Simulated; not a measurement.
# H4C4S: the cost of one run

Computed with an electronic-structure code (DFT PBE+D3(BJ), scalar-relativistic, plane waves, PAW, unless a step's input says otherwise).

## Step 1: The system as given

Bond lengths: C1–C2 1.430 Å, C2–C3 1.364 Å, C3–S4 1.677 Å, C1–C5 1.376 Å, S4–C5 1.698 Å, C1–H6 1.068 Å, C2–H7 1.078 Å, C3–H8 1.094 Å, C5–H9 1.095 Å. Angles: C1–C2–C3 113.1°, C1–C2–H7 122.2°, C3–C2–H7 124.7°, C2–C1–C5 112.5°, C2–C1–H6 122.4°, C5–C1–H6 125.1°, C2–C3–S4 110.0°, C2–C3–H8 125.5°, S4–C3–H8 124.4°, C3–S4–C5 95.1°, C1–C5–S4 109.2°, C1–C5–H9 125.1°, S4–C5–H9 125.6°.

Coordinates:

```xyz
9

C     8.1009    6.5108    7.5813
C     6.7117    6.8476    7.6050
C     6.4830    8.1841    7.4580
S     7.9341    8.9930    7.2304
C     8.9060    7.6101    7.3917
H     8.4480    5.5070    7.6953
H     5.9444    6.1092    7.7696
H     5.5000    8.6646    7.4569
H     9.9975    7.5848    7.3136
```

## Step 2: Relaxation

input.yaml

```yaml
crystal:
  lattice:
    - [15.4975319551, 0.0, 0.0]
    - [0.0, 14.5, 0.0]
    - [0.0, 0.0, 15.0]
  atoms:
    - { symbol: C, position: [0.5227191855, 0.4490175417, 0.5054179234] }
    - { symbol: C, position: [0.4330837361, 0.4722473539, 0.5070018626] }
    - { symbol: C, position: [0.4183245, 0.5644200894, 0.4971977657] }
    - { symbol: S, position: [0.5119591961, 0.6202079811, 0.4820234456] }
    - { symbol: C, position: [0.5746700231, 0.5248345701, 0.4927785319] }
    - { symbol: H, position: [0.5451185937, 0.3797920189, 0.5130177954] }
    - { symbol: H, position: [0.383573663, 0.421321549, 0.5179765544] }
    - { symbol: H, position: [0.3548952192, 0.597560993, 0.4971276641] }
    - { symbol: H, position: [0.6451047808, 0.5230918908, 0.4875724915] }
  symmetry: { detect: false }
basis:
  ecutwfc: 420
kpoints:
  mp_grid: { grid: [1, 1, 1] }
hamiltonian:
  xc: pbe
  dispersion: d3bj
scf:
  occupations: { method: gaussian, width: 0.005 }
output:
  forces: true
  eigenvalues: true
relax:
  adjacent_minimum: "off"
  f_tol: 0.01
  max_steps: 120
```

Started as:

```console
dft run input.yaml --threads 4 --pin off --max-ram 11264MiB --backend cpu --events-out ev --progress --plain --runs-dir out
```

Q: Estimate wall time and peak memory on 4 threads of Intel Xeon Platinum 8259CL at 2.50GHz (Skylake/Cascade Lake), shared host.

About 34 s, with a peak of 1.6 GiB.
